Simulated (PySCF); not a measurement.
# C₄H₇NSi: core binding energies at several levels of theory

Aim: compute the core binding energies of C₄H₇NSi (`C#CC[SiH2]N=C`) at several levels, and see how far they spread and what each costs.

The runs use PySCF 2.14.0, with density-fitted response routines of our own; the level of theory stands in each step. All values are computed, except where a source is named. Atoms count from 0, in the outputs and in this text.

## Step 1: Starting geometry

13 atoms, charge 0, multiplicity 1; geometry from: GFN2-xTB. The atoms were then displaced at random by about 0.01 Å, so the start is not that level's minimum.

Bonds of the start (Å): C0–C1 1.20, C1–C2 1.44, C2–Si3 1.86, Si3–N4 1.73, N4–C5 1.24, C0–H6 1.05, C2–H7 1.11, C2–H8 1.11, Si3–H9 1.49, Si3–H10 1.47, C5–H11 1.08, C5–H12 1.10.

## Step 2: Optimising the geometry at PBE0-D3(BJ)/def2-SVP

Job settings and geometry (Å):

```
{"job": {"xc": "PBE0", "basis": "def2-SVP", "d3": "d3bj", "grid": 1, "shake": 0.01, "kind": "geom"}, "charge": 0, "multiplicity": 1}
C      2.368060     0.143930    -1.217870
C      1.785020     0.042190    -0.171220
C      1.066590    -0.115980     1.067770
Si    -0.656900    -0.771390     0.807900
N     -1.520180     0.561980     0.114030
C     -2.031320     0.828590    -0.986350
H      2.866760     0.284040    -2.130920
H      1.654050    -0.802280     1.707520
H      1.044800     0.854260     1.608500
H     -1.365720    -0.950030     2.107790
H     -0.637600    -2.034980     0.065400
H     -2.458960     1.805980    -1.148460
H     -2.108770     0.136810    -1.834410
```

Run with:

```sh
$ OMP_NUM_THREADS=1 python probes_run.py task.json out
```

The driver reads the jobs from task.json and runs them one after another.

The program printed:

```text
step   0  E = -500.17733596  max force = 0.017717
step   1  E = -500.18183232  max force = 0.005788
step   2  E = -500.18230207  max force = 0.006854
step   3  E = -500.18244354  max force = 0.004050
step   4  E = -500.18268574  max force = 0.001720
step   5  E = -500.18275828  max force = 0.000749
step   6  E = -500.18277117  max force = 0.000414
optimisation converged
```

It took 44 s on 1 thread of Arm Neoverse V1, shared host; peak memory 0.51 GiB.

Relaxation path:

```tsv
step	energy from step 0 (eV)	largest force component (eV/Å)
0	0.0000	0.9110
1	-0.1224	0.2976
2	-0.1351	0.3524
3	-0.1390	0.2083
4	-0.1456	0.0884
5	-0.1475	0.0385
6	-0.1479	0.0213
```

Close pairs (by a distance rule), those that changed most:

```tsv
bond	before (Å)	after (Å)	change (Å)
Si3–H10	1.466	1.500	+0.035
C2–Si3	1.862	1.894	+0.032
C5–H11	1.079	1.107	+0.028
C0–H6	1.050	1.074	+0.024
N4–C5	1.242	1.262	+0.019
Si3–N4	1.733	1.753	+0.019
C5–H12	1.097	1.112	+0.015
C0–C1	1.202	1.212	+0.010
```

The next job starts from the end point, and lists it.

```tsv
at the end point	value
point group (found at 0.08 Å tolerance)	C1
rotational constants (GHz, main isotopes)	4.187, 2.022, 1.497
dipole moment (D)	0.93
```

## Step 3: Core holes by ΔSCF: SCAN, X2C

Job settings and geometry (Å):

```
{"job": {"kind": "xps"}, "charge": 0, "multiplicity": 1}
C      2.314745     0.229262    -1.250300
C      1.804704     0.035330    -0.167944
C      1.131647    -0.205569     1.092645
Si    -0.693624    -0.629949     0.815715
N     -1.453381     0.809173     0.164646
C     -1.919478     0.918522    -1.002690
H      2.783299     0.404342    -2.200635
H      1.613227    -1.029281     1.646726
H      1.174264     0.688980     1.737316
H     -1.333056    -0.934520     2.127933
H     -0.797132    -1.815076    -0.098387
H     -2.354710     1.876044    -1.346781
H     -1.938739     0.098444    -1.753164
```

With the program's defaults for keys left out, this is: delta-SCF UKS SCAN, pcX-2 on the ionised atom, pcseg-1 elsewhere, spin-free X2C.

The program printed:

```text
ground state, core basis on atom 0 (C), 154 functions
  cycle   1  E = -501.20762675  |g| = 5.68e-01
  cycle   2  E = -501.06797320  |g| = 9.17e-01
  cycle   3  E = -501.27423751  |g| = 2.56e-01
  cycle   4  E = -501.28974724  |g| = 4.80e-02
  cycle   5  E = -501.28997212  |g| = 4.13e-02
  cycle   6  E = -501.29040076  |g| = 1.20e-02
  cycle   7  E = -501.29043576  |g| = 2.44e-03
  cycle   8  E = -501.29043772  |g| = 1.25e-03
  cycle   9  E = -501.29043844  |g| = 2.59e-04
  E(ground) = -501.33335682 Eh
hole in C 1s of atom 0
  cycle   1  E = -490.05575336  |g| = 1.50e+00
  cycle   2  E = -487.26640802  |g| = 2.34e+00
  cycle   3  E = -490.15005047  |g| = 9.20e-01
  cycle   4  E = -490.48610991  |g| = 5.47e-01
  cycle   5  E = -490.60009607  |g| = 2.65e-01
  cycle   6  E = -490.63240207  |g| = 5.84e-02
  cycle   7  E = -490.63411906  |g| = 2.29e-02
  cycle   8  E = -490.63438673  |g| = 1.72e-02
  cycle   9  E = -490.63460474  |g| = 8.00e-03
  cycle  10  E = -490.63471246  |g| = 4.21e-03
  cycle  11  E = -490.63475537  |g| = 2.11e-03
  cycle  12  E = -490.63476030  |g| = 1.28e-03
  cycle  13  E = -490.63476178  |g| = 3.34e-04
  E(ion) = -490.67651071 Eh   <S^2> = 0.8264   hole on atom = 1.000   binding energy = 289.988 eV
ground state, core basis on atom 1 (C), 154 functions
  cycle   1  E = -501.29068692  |g| = 6.54e-02
  cycle   2  E = -501.28873498  |g| = 9.26e-02
  cycle   3  E = -501.29040143  |g| = 4.75e-02
  cycle   4  E = -501.29097805  |g| = 8.89e-03
  cycle   5  E = -501.29099893  |g| = 2.20e-03
  cycle   6  E = -501.29100089  |g| = 4.24e-04
  E(ground) = -501.33405627 Eh
hole in C 1s of atom 1
  cycle   1  E = -490.03921676  |g| = 1.51e+00
  cycle   2  E = -487.39091978  |g| = 2.38e+00
  cycle   3  E = -490.03489897  |g| = 9.53e-01
  cycle   4  E = -490.49531822  |g| = 4.94e-01
  cycle   5  E = -490.55658957  |g| = 3.25e-01
  cycle   6  E = -490.60252707  |g| = 9.63e-02
  cycle   7  E = -490.60803314  |g| = 2.85e-02
  cycle   8  E = -490.60850933  |g| = 2.16e-02
  cycle   9  E = -490.60894152  |g| = 9.77e-03
  cycle  10  E = -490.60920444  |g| = 5.71e-03
  cycle  11  E = -490.60931158  |g| = 3.08e-03
  cycle  12  E = -490.60933245  |g| = 1.41e-03
  cycle  13  E = -490.60933470  |g| = 7.13e-04
  cycle  14  E = -490.60933634  |g| = 3.38e-04
  E(ion) = -490.65108334 Eh   <S^2> = 0.8684   hole on atom = 1.000   binding energy = 290.699 eV
ground state, core basis on atom 2 (C), 154 functions
  cycle   1  E = -501.28704803  |g| = 5.97e-02
  cycle   2  E = -501.28654476  |g| = 4.93e-02
  cycle   3  E = -501.28635970  |g| = 5.53e-02
  cycle   4  E = -501.28714843  |g| = 1.18e-02
  cycle   5  E = -501.28718273  |g| = 1.78e-03
  cycle   6  E = -501.28718263  |g| = 3.81e-04
  E(ground) = -501.32975382 Eh
hole in C 1s of atom 2
  cycle   1  E = -490.01830254  |g| = 1.51e+00
  cycle   2  E = -488.98166161  |g| = 1.99e+00
  cycle   3  E = -490.33456052  |g| = 6.95e-01
  cycle   4  E = -490.43442863  |g| = 5.35e-01
  cycle   5  E = -490.58790511  |g| = 9.57e-02
  cycle   6  E = -490.59125218  |g| = 4.39e-02
  cycle   7  E = -490.59203284  |g| = 2.03e-02
  cycle   8  E = -490.59220280  |g| = 8.95e-03
  cycle   9  E = -490.59225542  |g| = 3.18e-03
  cycle  10  E = -490.59226785  |g| = 1.91e-03
  cycle  11  E = -490.59227963  |g| = 1.22e-03
  cycle  12  E = -490.59228644  |g| = 8.06e-04
  cycle  13  E = -490.59229031  |g| = 4.67e-04
  E(ion) = -490.63352042 Eh   <S^2> = 0.7705   hole on atom = 1.000   binding energy = 291.059 eV
ground state, core basis on atom 3 (Si), 165 functions
  cycle   1  E = -501.38466991  |g| = 2.87e-01
  cycle   2  E = -501.38453170  |g| = 4.97e-02
  cycle   3  E = -501.38349430  |g| = 7.68e-02
  cycle   4  E = -501.38480353  |g| = 2.37e-02
  cycle   5  E = -501.38492270  |g| = 4.66e-03
  cycle   6  E = -501.38492832  |g| = 1.80e-03
  cycle   7  E = -501.38492964  |g| = 2.46e-04
  E(ground) = -501.38559301 Eh
hole in Si 1s of atom 3
  cycle   1  E = -432.44732764  |g| = 4.35e+00
  cycle   2  E = -431.74558473  |g| = 2.47e+00
  cycle   3  E = -432.12172744  |g| = 1.46e+00
  cycle   4  E = -433.26377141  |g| = 6.66e-01
  cycle   5  E = -433.35349128  |g| = 5.41e-01
  cycle   6  E = -433.50757182  |g| = 9.08e-02
  cycle   7  E = -433.51055468  |g| = 5.52e-02
  cycle   8  E = -433.51185215  |g| = 2.33e-02
  cycle   9  E = -433.51211391  |g| = 6.29e-03
  cycle  10  E = -433.51213257  |g| = 1.72e-03
  cycle  11  E = -433.51213378  |g| = 4.80e-04
  E(ion) = -433.52015881 Eh   <S^2> = 0.7524   hole on atom = 1.000   binding energy = 1846.713 eV
hole in Si 2p of atom 3
  cycle   1  E = -497.10708755  |g| = 1.24e+00
  cycle   2  E = -496.58254140  |g| = 1.37e+00
  cycle   3  E = -497.26589861  |g| = 5.27e-01
  cycle   4  E = -497.38654095  |g| = 3.09e-01
  cycle   5  E = -497.42634931  |g| = 1.44e-01
  cycle   6  E = -497.43710157  |g| = 3.15e-02
  cycle   7  E = -497.43759697  |g| = 1.36e-02
  cycle   8  E = -497.43766766  |g| = 6.82e-03
  cycle   9  E = -497.43768897  |g| = 1.91e-03
  cycle  10  E = -497.43769131  |g| = 5.81e-04
  cycle  11  E = -497.43769082  |g| = 2.11e-04
  E(ion) = -497.44949110 Eh   <S^2> = 0.7520   hole on atom = 1.003   binding energy = 107.107 eV
  2p3/2 = 106.882 eV   2p1/2 = 107.506 eV
ground state, core basis on atom 4 (N), 154 functions
  cycle   1  E = -501.30144253  |g| = 7.73e-02
  cycle   2  E = -501.30130743  |g| = 3.80e-02
  cycle   3  E = -501.30102360  |g| = 5.22e-02
  cycle   4  E = -501.30161563  |g| = 9.76e-03
  cycle   5  E = -501.30164201  |g| = 1.55e-03
  cycle   6  E = -501.30164257  |g| = 8.66e-04
  cycle   7  E = -501.30164234  |g| = 1.55e-04
  E(ground) = -501.34251770 Eh
hole in N 1s of atom 4
  cycle   1  E = -485.72144629  |g| = 1.86e+00
  cycle   2  E = -483.54991710  |g| = 2.41e+00
  cycle   3  E = -486.06068154  |g| = 7.67e-01
  cycle   4  E = -486.38735522  |g| = 3.50e-01
  cycle   5  E = -486.41570183  |g| = 2.15e-01
  cycle   6  E = -486.43268663  |g| = 1.20e-01
  cycle   7  E = -486.43891705  |g| = 3.98e-02
  cycle   8  E = -486.44021796  |g| = 1.54e-02
  cycle   9  E = -486.44045242  |g| = 4.10e-03
  cycle  10  E = -486.44046467  |g| = 1.83e-03
  cycle  11  E = -486.44046923  |g| = 9.75e-04
  cycle  12  E = -486.44047261  |g| = 4.27e-04
  E(ion) = -486.48006740 Eh   <S^2> = 0.7795   hole on atom = 1.000   binding energy = 404.428 eV
ground state, core basis on atom 5 (C), 154 functions
  cycle   1  E = -501.28835426  |g| = 5.64e-02
  cycle   2  E = -501.28834193  |g| = 1.47e-02
  cycle   3  E = -501.28822461  |g| = 2.59e-02
  cycle   4  E = -501.28838363  |g| = 6.10e-03
  cycle   5  E = -501.28839367  |g| = 1.08e-03
  cycle   6  E = -501.28839465  |g| = 6.52e-04
  cycle   7  E = -501.28839396  |g| = 6.66e-05
  E(ground) = -501.33065640 Eh
hole in C 1s of atom 5
  cycle   1  E = -489.98069245  |g| = 1.50e+00
  cycle   2  E = -486.95630036  |g| = 2.43e+00
  cycle   3  E = -487.53408025  |g| = 1.58e+00
  cycle   4  E = -489.30933463  |g| = 1.12e+00
  cycle   5  E = -490.51161028  |g| = 2.60e-01
  cycle   6  E = -490.53684692  |g| = 1.65e-01
  cycle   7  E = -490.54227747  |g| = 1.48e-01
  cycle   8  E = -490.55353530  |g| = 7.32e-02
  cycle   9  E = -490.55787678  |g| = 1.91e-02
  cycle  10  E = -490.55776220  |g| = 2.32e-02
  cycle  11  E = -490.55820178  |g| = 7.90e-03
  cycle  12  E = -490.55822417  |g| = 1.06e-02
  cycle  13  E = -490.55830622  |g| = 6.90e-03
  cycle  14  E = -490.55835982  |g| = 1.76e-03
  cycle  15  E = -490.55836362  |g| = 1.76e-03
  cycle  16  E = -490.55836844  |g| = 8.40e-04
  cycle  17  E = -490.55837112  |g| = 3.54e-04
  E(ion) = -490.59897400 Eh   <S^2> = 0.8781   hole on atom = 1.000   binding energy = 292.024 eV
```

Wall time 59 s (1 thread of Arm Neoverse V1, shared host); peak memory 0.6 GiB.

Binding energies by hole, beside the orbital energy of the ground state; the difference holds orbital relaxation and, for a density functional, its self-interaction error:

```tsv
hole	stands for	environment	ΔSCF (eV; 2p as the shell's mean)	−ε (eV)	⟨S²⟩
C1s on C0	C0	terminal alkyne carbon	289.99	273.3	0.826
C1s on C1	C1	alkyne carbon	290.70 (doubtful)	273.8	0.868
C1s on C2	C2	propargylic sp3 CH2 bonded to Si	291.06	274.3	0.770
Si1s on Si3	Si3	silicon bonded to C, N, 2 H	1846.71	1793.7	0.752
Si2p on Si3	Si3	silicon bonded to C, N, 2 H	107.09	96.5	0.752
N1s on N4	N4	imine nitrogen	404.43	385.8	0.780
C1s on C5	C5	C=N carbon	292.02 (doubtful)	275.3	0.878
```

Doubtful: the ion did not converge, its hole moved, or its ⟨S²⟩ is well above 0.75.

With the spin-orbit splitting: Si3 2p3/2 106.88, 2p1/2 107.51 eV. The table gives each 2p level as the mean over the whole 2p shell (two parts 2p3/2, one part 2p1/2), which differs a little from the single hole in the log.

## Step 4: Core holes by ΔSCF: B3LYP, X2C

Settings changed since step 3:

```diff
@@ -1,2 +1,2 @@
-{"job": {"kind": "xps"}, "charge": 0, "multiplicity": 1}
+{"job": {"kind": "xps", "xc": "B3LYP"}, "charge": 0, "multiplicity": 1}
 C      2.314745     0.229262    -1.250300
```

Level: delta-SCF UKS B3LYP, pcX-2 on the ionised atom, pcseg-1 elsewhere, spin-free X2C.

The program printed:

```text
ground state, core basis on atom 0 (C), 154 functions
  cycle   1  E = -501.37564058  |g| = 5.06e-01
  cycle   2  E = -501.28945018  |g| = 7.87e-01
  cycle   3  E = -501.43358325  |g| = 1.68e-01
  cycle   4  E = -501.43995940  |g| = 3.48e-02
  cycle   5  E = -501.44024409  |g| = 1.25e-02
  cycle   6  E = -501.44027245  |g| = 7.64e-03
  cycle   7  E = -501.44028572  |g| = 7.79e-04
  cycle   8  E = -501.44028598  |g| = 2.28e-04
  E(ground) = -501.44018039 Eh
hole in C 1s of atom 0
  cycle   1  E = -490.20755786  |g| = 1.51e+00
  cycle   2  E = -487.76870179  |g| = 2.26e+00
  cycle   3  E = -490.41007976  |g| = 8.30e-01
  cycle   4  E = -490.67399940  |g| = 4.64e-01
  cycle   5  E = -490.76037849  |g| = 1.85e-01
  cycle   6  E = -490.77521346  |g| = 4.08e-02
  cycle   7  E = -490.77604375  |g| = 1.02e-02
  cycle   8  E = -490.77610955  |g| = 6.46e-03
  cycle   9  E = -490.77613788  |g| = 3.13e-03
  cycle  10  E = -490.77615279  |g| = 1.43e-03
  cycle  11  E = -490.77615906  |g| = 5.18e-04
  cycle  12  E = -490.77615909  |g| = 2.68e-04
  E(ion) = -490.77609383 Eh   <S^2> = 0.7780   hole on atom = 1.000   binding energy = 290.185 eV
ground state, core basis on atom 1 (C), 154 functions
  cycle   1  E = -501.44068758  |g| = 4.60e-02
  cycle   2  E = -501.44026273  |g| = 4.68e-02
  cycle   3  E = -501.44054582  |g| = 3.21e-02
  cycle   4  E = -501.44080030  |g| = 4.77e-03
  cycle   5  E = -501.44080656  |g| = 7.06e-04
  cycle   6  E = -501.44080603  |g| = 1.37e-04
  E(ground) = -501.44068140 Eh
hole in C 1s of atom 1
  cycle   1  E = -490.19244373  |g| = 1.52e+00
  cycle   2  E = -487.94661312  |g| = 2.24e+00
  cycle   3  E = -490.42918800  |g| = 7.68e-01
  cycle   4  E = -490.64490639  |g| = 4.85e-01
  cycle   5  E = -490.73407079  |g| = 1.85e-01
  cycle   6  E = -490.74899305  |g| = 5.81e-02
  cycle   7  E = -490.75071123  |g| = 2.07e-02
  cycle   8  E = -490.75092205  |g| = 9.35e-03
  cycle   9  E = -490.75099501  |g| = 3.37e-03
  cycle  10  E = -490.75102897  |g| = 1.88e-03
  cycle  11  E = -490.75104259  |g| = 5.74e-04
  cycle  12  E = -490.75104321  |g| = 2.43e-04
  E(ion) = -490.75095005 Eh   <S^2> = 0.7867   hole on atom = 1.000   binding energy = 290.882 eV
ground state, core basis on atom 2 (C), 154 functions
  cycle   1  E = -501.43658301  |g| = 4.22e-02
  cycle   2  E = -501.43656573  |g| = 1.64e-02
  cycle   3  E = -501.43657875  |g| = 1.47e-02
  cycle   4  E = -501.43662500  |g| = 4.24e-03
  cycle   5  E = -501.43662959  |g| = 3.46e-04
  E(ground) = -501.43662563 Eh
hole in C 1s of atom 2
  cycle   1  E = -490.17409639  |g| = 1.52e+00
  cycle   2  E = -489.48963152  |g| = 1.82e+00
  cycle   3  E = -490.59813567  |g| = 5.34e-01
  cycle   4  E = -490.64412069  |g| = 4.32e-01
  cycle   5  E = -490.73877254  |g| = 4.96e-02
  cycle   6  E = -490.73981314  |g| = 1.77e-02
  cycle   7  E = -490.73996138  |g| = 6.35e-03
  cycle   8  E = -490.73997915  |g| = 2.27e-03
  cycle   9  E = -490.73998229  |g| = 9.02e-04
  cycle  10  E = -490.73998285  |g| = 3.80e-04
  E(ion) = -490.73988701 Eh   <S^2> = 0.7594   hole on atom = 1.000   binding energy = 291.073 eV
ground state, core basis on atom 3 (Si), 165 functions
  cycle   1  E = -501.50709673  |g| = 1.66e-01
  cycle   2  E = -501.50712753  |g| = 4.43e-02
  cycle   3  E = -501.50703369  |g| = 4.06e-02
  cycle   4  E = -501.50733390  |g| = 1.75e-02
  cycle   5  E = -501.50739841  |g| = 1.75e-03
  cycle   6  E = -501.50739943  |g| = 3.40e-04
  E(ground) = -501.50739611 Eh
hole in Si 1s of atom 3
  cycle   1  E = -432.60782025  |g| = 4.39e+00
  cycle   2  E = -432.66052396  |g| = 2.15e+00
  cycle   3  E = -433.21891018  |g| = 9.01e-01
  cycle   4  E = -433.55189681  |g| = 5.02e-01
  cycle   5  E = -433.65700339  |g| = 2.54e-01
  cycle   6  E = -433.68921408  |g| = 3.99e-02
  cycle   7  E = -433.68991810  |g| = 1.66e-02
  cycle   8  E = -433.69002561  |g| = 7.87e-03
  cycle   9  E = -433.69005371  |g| = 1.13e-03
  cycle  10  E = -433.69005469  |g| = 3.13e-04
  E(ion) = -433.69003788 Eh   <S^2> = 0.7519   hole on atom = 1.000   binding energy = 1845.404 eV
hole in Si 2p of atom 3
  cycle   1  E = -497.23747487  |g| = 1.23e+00
  cycle   2  E = -497.08435490  |g| = 1.13e+00
  cycle   3  E = -497.49941932  |g| = 3.52e-01
  cycle   4  E = -497.55135424  |g| = 1.95e-01
  cycle   5  E = -497.56764001  |g| = 7.68e-02
  cycle   6  E = -497.57061594  |g| = 1.48e-02
  cycle   7  E = -497.57073174  |g| = 3.45e-03
  cycle   8  E = -497.57073687  |g| = 1.72e-03
  cycle   9  E = -497.57073764  |g| = 4.84e-04
  E(ion) = -497.57074909 Eh   <S^2> = 0.7523   hole on atom = 1.002   binding energy = 107.122 eV
  2p3/2 = 106.901 eV   2p1/2 = 107.520 eV
ground state, core basis on atom 4 (N), 154 functions
  cycle   1  E = -501.44998335  |g| = 5.62e-02
  cycle   2  E = -501.44975851  |g| = 4.04e-02
  cycle   3  E = -501.44980974  |g| = 3.85e-02
  cycle   4  E = -501.45012676  |g| = 5.28e-03
  cycle   5  E = -501.45013145  |g| = 2.20e-03
  cycle   6  E = -501.45013447  |g| = 2.47e-04
  E(ground) = -501.44997180 Eh
hole in N 1s of atom 4
  cycle   1  E = -485.87922743  |g| = 1.87e+00
  cycle   2  E = -483.84248641  |g| = 2.39e+00
  cycle   3  E = -486.27213378  |g| = 7.08e-01
  cycle   4  E = -486.55611820  |g| = 2.84e-01
  cycle   5  E = -486.57970459  |g| = 1.43e-01
  cycle   6  E = -486.58637714  |g| = 7.43e-02
  cycle   7  E = -486.58901871  |g| = 1.65e-02
  cycle   8  E = -486.58918570  |g| = 4.85e-03
  cycle   9  E = -486.58920512  |g| = 1.81e-03
  cycle  10  E = -486.58921005  |g| = 8.72e-04
  cycle  11  E = -486.58921215  |g| = 5.30e-04
  cycle  12  E = -486.58921236  |g| = 1.29e-04
  E(ion) = -486.58915770 Eh   <S^2> = 0.7670   hole on atom = 1.000   binding energy = 404.383 eV
ground state, core basis on atom 5 (C), 154 functions
  cycle   1  E = -501.43826223  |g| = 5.54e-02
  cycle   2  E = -501.43724445  |g| = 7.79e-02
  cycle   3  E = -501.43846953  |g| = 2.08e-02
  cycle   4  E = -501.43856257  |g| = 4.15e-03
  cycle   5  E = -501.43856675  |g| = 1.51e-03
  cycle   6  E = -501.43856730  |g| = 2.45e-04
  E(ground) = -501.43847477 Eh
hole in C 1s of atom 5
  cycle   1  E = -490.13489681  |g| = 1.50e+00
  cycle   2  E = -488.34429713  |g| = 2.11e+00
  cycle   3  E = -490.39063366  |g| = 7.19e-01
  cycle   4  E = -490.60876931  |g| = 4.51e-01
  cycle   5  E = -490.68463053  |g| = 1.78e-01
  cycle   6  E = -490.69650551  |g| = 6.83e-02
  cycle   7  E = -490.69853275  |g| = 2.91e-02
  cycle   8  E = -490.69899695  |g| = 7.54e-03
  cycle   9  E = -490.69905330  |g| = 3.84e-03
  cycle  10  E = -490.69907418  |g| = 1.60e-03
  cycle  11  E = -490.69908417  |g| = 1.57e-03
  cycle  12  E = -490.69908770  |g| = 5.48e-04
  cycle  13  E = -490.69908735  |g| = 2.90e-04
  E(ion) = -490.69899324 Eh   <S^2> = 0.7951   hole on atom = 1.000   binding energy = 292.236 eV
```

Wall time 66 s (1 thread of Arm Neoverse V1, shared host); peak memory 0.8 GiB.

Binding energies by hole, beside the orbital energy of the ground state; the difference holds orbital relaxation and, for a density functional, its self-interaction error:

```tsv
hole	stands for	environment	ΔSCF (eV; 2p as the shell's mean)	−ε (eV)	⟨S²⟩
C1s on C0	C0	terminal alkyne carbon	290.18	276.7	0.778
C1s on C1	C1	alkyne carbon	290.88	277.2	0.787
C1s on C2	C2	propargylic sp3 CH2 bonded to Si	291.07	277.6	0.759
Si1s on Si3	Si3	silicon bonded to C, N, 2 H	1845.40	1803.2	0.752
Si2p on Si3	Si3	silicon bonded to C, N, 2 H	107.11	99.1	0.752
N1s on N4	N4	imine nitrogen	404.38	389.6	0.767
C1s on C5	C5	C=N carbon	292.24	278.7	0.795
```

With the spin-orbit splitting: Si3 2p3/2 106.90, 2p1/2 107.52 eV. The table gives each 2p level as the mean over the whole 2p shell (two parts 2p3/2, one part 2p1/2), which differs a little from the single hole in the log.

[end of part 1 of 4]
